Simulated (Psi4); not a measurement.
# SiCNCl2F (SMILES N#C[Si](F)(Cl)Cl): SVWN5/cc-pVDZ

What is the energy change on altering one bond length of SiCNCl2F at SVWN5/cc-pVDZ? 

The calculation is run with Psi4 1.11.

18 further runs of the same task are left out: 17 that didn't finish, 1 set aside as unsound or not needed. Runs told in other sessions of the task aren't counted.

## 1. The structure to begin with

SiCNCl2F has 6 atoms, charge 0, and is taken as a singlet. SMILES: `N#C[Si](F)(Cl)Cl`. The shape is that of a PBE0-D4/def2-TZVP optimisation.

Bond lengths: N1–C2 1.151 Å, C2–Si3 1.830 Å, Si3–F4 1.572 Å, Si3–Cl5 2.006 Å, Si3–Cl6 2.006 Å. Angles: N1–C2–Si3 179.1°, C2–Si3–F4 107.4°, C2–Si3–Cl5 109.0°, C2–Si3–Cl6 109.0°, F4–Si3–Cl5 109.6°, F4–Si3–Cl6 109.6°, Cl5–Si3–Cl6 112.0°.

## 2. The energy at SVWN5/cc-pVDZ

ccl2fnsi.dat

```
memory 2.2 GB

molecule m {
  0 1
  N      1.752600    -1.361000     1.114200
  C      0.923100    -0.763300     0.585900
  Si    -0.381900     0.210300    -0.249400
  F     -1.471500    -0.801900    -0.758800
  Cl     0.422900     1.177100    -1.812500
  Cl    -1.203100     1.474700     1.074300
  symmetry c1
}

set basis cc-pVDZ
set puream true
set e_convergence 1e-09
set d_convergence 1e-08
set scf_type pk
set dft_radial_points 99
set dft_spherical_points 590

E = energy('scf', dft_functional={"name": "SVWN5", "x_functionals": {"LDA_X": {}}, "c_functionals": {"LDA_C_VWN": {}}})
print_variables()
```

Run with:

```bash
$ psi4 -n 1 ccl2fnsi.dat ccl2fnsi.out
```

ccl2fnsi.out, shortened:

```text
[...]
  Running in c1 symmetry.
[...]
  Nuclear repulsion =  414.637220120483050
[...]
  Multiplicity = 1
[...]
  Nalpha       = 35
  Nbeta        = 35
[...]
    Number of basis functions: 96
[...]
   @RKS iter   1: -1397.01938973936990    1.30895e-02   6.37635e-03 DIIS/ADIIS
[...]
   @RKS iter  13: -1397.21511445226065   -9.09495e-13   2.73291e-09 DIIS
[...]
    Orbital Energies [Eh]
    ---------------------
    Doubly Occupied:
       1A   -100.349542     2A   -100.349527     3A    -65.282004
       4A    -24.143702     5A    -13.900670     6A     -9.838900
       7A     -9.180493     8A     -9.180434     9A     -7.038176
      10A     -7.038158    11A     -7.030563    12A     -7.030545
      13A     -7.030434    14A     -7.030416    15A     -5.169638
      16A     -3.612690    17A     -3.611607    18A     -3.609997
      19A     -1.134320    20A     -0.852859    21A     -0.817722
      22A     -0.792870    23A     -0.576354    24A     -0.490754
      25A     -0.456746    26A     -0.451041    27A     -0.406695
      28A     -0.394841    29A     -0.355907    30A     -0.352320
      31A     -0.350669    32A     -0.336597    33A     -0.327171
      34A     -0.326480    35A     -0.320624
[...]
  @RKS Final Energy: -1397.21511445226065
   => Energetics <=
    Nuclear Repulsion Energy =            414.6372201204830503
    One-Electron Energy =               -2761.0514856282629808
    Two-Electron Energy =                1043.8907660132799720
    DFT Exchange-Correlation Energy =     -94.6916149577607200
    Empirical Dispersion Energy =           0.0000000000000000
    VV10 Nonlocal Energy =                  0.0000000000000000
    Total Energy =                      -1397.2151144522606501
[...]
 Multipole Moments:
 ------------------------------------------------------------------------------------
     Multipole            Electronic (a.u.)      Nuclear  (a.u.)        Total (a.u.)
 ------------------------------------------------------------------------------------
 L = 1.  Multiply by 2.5417464519 to convert [e a0] to [Debye]
 Dipole X            :         -1.9582873            1.5047054           -0.4535819
 Dipole Y            :          1.1972824           -0.5990592            0.5982231
 Dipole Z            :         -1.2257881            0.9091388           -0.3166493
 Magnitude           :                                                    0.8147848
[...]
```

It took 40 s on 1 thread of Intel Xeon Platinum 8259CL at 2.50GHz (Skylake/Cascade Lake), shared host; peak memory 0.66 GiB.

## 3. The distorted shape: energy and forces at SVWN5/cc-pVDZ

calc.in

```
memory 2.2 GB

molecule {
  0 1
  N      2.09528297    -4.03346923     4.46853710
  C      0.52775515    -2.90397993     3.47019479
  Si    -1.93833744    -1.06414258     1.89170656
  F     -3.99738302    -2.97692336     0.92908007
  Cl     0.79916518     2.22439662    -3.42512860
  Cl    -3.49018053     1.32522714     4.39313703
  units au
  symmetry c1
}

set basis cc-pVDZ
set puream true
set e_convergence 1e-09
set d_convergence 1e-08
set scf_type pk
set dft_radial_points 99
set dft_spherical_points 590

result, w = gradient('scf', dft_functional={"name": "SVWN5", "x_functionals": {"LDA_X": {}}, "c_functionals": {"LDA_C_VWN": {}}}, return_wfn=True)
oeprop(w, 'WIBERG_LOWDIN_INDICES', 'LOWDIN_CHARGES', 'DIPOLE')
print_variables()
```

Run with:

```bash
$ psi4 -n 1 calc.in calc.out
```

calc.out, shortened:

```text
[...]
  Running in c1 symmetry.
[...]
  Nuclear repulsion =  354.778717279089847
[...]
  Multiplicity = 1
[...]
  Nalpha       = 35
  Nbeta        = 35
[...]
    Number of basis functions: 96
[...]
   @RKS iter   1: -1396.73532033495235   -1.39849e-01   7.18162e-03 ADIIS/DIIS
[...]
   @RKS iter  25: -1397.06105734936000   -4.09273e-12   5.27591e-09 DIIS
[...]
  @RKS Final Energy: -1397.06105734936000
   => Energetics <=
    Nuclear Repulsion Energy =            354.7787172790898467
    One-Electron Energy =               -2640.8346174912312563
    Two-Electron Energy =                 983.4921142052742198
    DFT Exchange-Correlation Energy =     -94.4972713424928799
    Empirical Dispersion Energy =           0.0000000000000000
    VV10 Nonlocal Energy =                  0.0000000000000000
    Total Energy =                      -1397.0610573493599986
[...]
  -Total Gradient:
     Atom            X                  Y                   Z
    ------   -----------------  -----------------  -----------------
       1       -0.036092152934     0.026099303799    -0.023050165692
       2        0.033249975812    -0.028422133706     0.027269666186
       3       -0.035702623787    -0.026748254304     0.004085525093
       4        0.024283262414     0.022108494037     0.018219204864
       5        0.012953637218     0.015476124316    -0.025033897132
       6        0.001310752055    -0.008496438753    -0.001491553165
[...]
 Multipole Moments:
 ------------------------------------------------------------------------------------
     Multipole            Electronic (a.u.)      Nuclear  (a.u.)        Total (a.u.)
 ------------------------------------------------------------------------------------
 L = 1.  Multiply by 2.5417464519 to convert [e a0] to [Debye]
 Dipole X            :         -2.4728718            1.3493778           -1.1234940
 Dipole Y            :          0.5000530           -0.7856529           -0.2855998
 Dipole Z            :          0.0928993            1.2108191            1.3037184
 Magnitude           :                                                    1.7445595
[...]
```

Wall time 1.9 min (1 thread of Intel Xeon Platinum 8259CL at 2.50GHz (Skylake/Cascade Lake), shared host); peak memory 0.64 GiB.

## 4. Results

Level: SVWN5/cc-pVDZ.

| quantity | value |
| --- | --- |
| first shape: total energy | -1397.21511 Eh |
| first shape: dipole moment | 2.07 D |
| first shape: HOMO energy | -8.72 eV |
| first shape: LUMO energy | -2.39 eV |
| first shape: HOMO–LUMO gap | 6.33 eV |
| distorted shape: total energy | -1397.06106 Eh |
| distorted shape: dipole moment | 4.43 D |
| distorted shape: HOMO energy | -6.59 eV |
| distorted shape: LUMO energy | -6.36 eV |
| distorted shape: HOMO–LUMO gap | 0.22 eV |
| distorted shape: largest force on an atom | 2.651 eV/Å |
| energy change with the Si3–Cl5 bond stretched from 2.006 to 3.611 Å | 4.192 eV |

**Reading.** One bond (distorted shape) is far stretched, which a spin-restricted single reference describes badly; a broken-symmetry solution may lie lower. With the Si3–Cl5 bond stretched from 2.006 to 3.611 Å the energy rises by 4.19 eV (404 kJ/mol). The first shape isn't relaxed at this level, so the change isn't measured from a minimum. A restricted reference can't describe the breaking bond well at this length.
